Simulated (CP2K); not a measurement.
Runs of CP2K 2026.2 on GaF. It takes space group F-43m (No. 216, cubic). Conventional cell: a = 5.692 Å, b = 5.692 Å, c = 5.692 Å, α = 90.00°, β = 90.00°, γ = 90.00°. Ga (site symmetry -43m) has 4 F at 2.46 Å as nearest neighbours. Around F (site symmetry -43m) lie 4 Ga at 2.46 Å. The cell was built by a generator and needn't be a form met in nature.

```tsv
task	level	potentials or basis	cell	k mesh	EPS_DEFAULT	k points reduced by the point group	NGRIDS	EXTRAPOLATION	optimiser	gap on the mesh (eV)	pressure (GPa)	relaxed volume (Å³/atom)
single point	PBE	POTENTIAL_UZH Ga GTH-PBE-q13, F GTH-PBE-q7; TZVP-MOLOPT-PBE-GTH basis	as given	8 × 8 × 8	1.0E-10	yes	5	-	-	(a)	0.1	-
relaxation of cell and atoms	PBE+D3(BJ)	POTENTIAL_UZH Ga GTH-PBE-q13, F GTH-PBE-q7; DZVP-MOLOPT-PBE-GTH basis	relaxed	6 × 6 × 6	1.0E-9	-	4	USE_PREV_P	BFGS	(d)	0.0	24.17
relaxation of cell and atoms	PBE+D3	POTENTIAL_UZH Ga GTH-PBE-q13, F GTH-PBE-q7; DZVP-MOLOPT-PBE-GTH basis	relaxed	6 × 6 × 6	1.0E-9	-	4	USE_PREV_P	BFGS	2.49	0.0	24.22
relaxation of cell and atoms	PBE+D4	POTENTIAL_UZH Ga GTH-PBE-q13, F GTH-PBE-q7; DZVP-MOLOPT-PBE-GTH basis	relaxed	6 × 6 × 6	1.0E-9	-	4	USE_PREV_P	BFGS	2.15	0.0	22.25
relaxation of cell and atoms	PBE+D2	POTENTIAL_UZH Ga GTH-PBE-q13, F GTH-PBE-q7; DZVP-MOLOPT-PBE-GTH basis	relaxed	6 × 6 × 6	1.0E-9	-	4	USE_PREV_P	BFGS	(c)	0.0	(b)
relaxation of cell and atoms	PBE	POTENTIAL_UZH Ga GTH-PBE-q13, F GTH-PBE-q7; DZVP-MOLOPT-PBE-GTH basis	relaxed	6 × 6 × 6	1.0E-9	-	4	USE_PREV_P	BFGS	2.31	0.0	23.13
```

Alike in all rows: no spin polarisation; smearing fermi-dirac 0.05 eV.

Problem. Fill in the values left out.

Solution. (a) 2.29; (b) 21.67; (c) 2.04; (d) 2.48.

Caveats: the basis of atomic orbitals isn't converged, which shifts pressures, moduli and gaps; the run breaks the cell's symmetry a little (some runs).

A k mesh can miss the band edges, and the runs leave out spin-orbit coupling on Ga.

Not every run made on this cell is shown here.

Wall times with 2 atoms in the input: PBE single point, 52 s; PBE cell relaxation, 64 s; PBE+D2 cell relaxation, 2 min; PBE+D4 cell relaxation, 2.1 min; PBE+D3 cell relaxation, 2.6 min; PBE+D3(BJ) cell relaxation, 2.7 min. They ran on one thread of Arm Neoverse V2. Launch command of the longest: `OMP_NUM_THREADS=1 cp2k.psmp -i gaf_vcrelax.inp -o gaf_vcrelax.out`. Each time covers all that its run computed. The hosts were shared with other jobs.
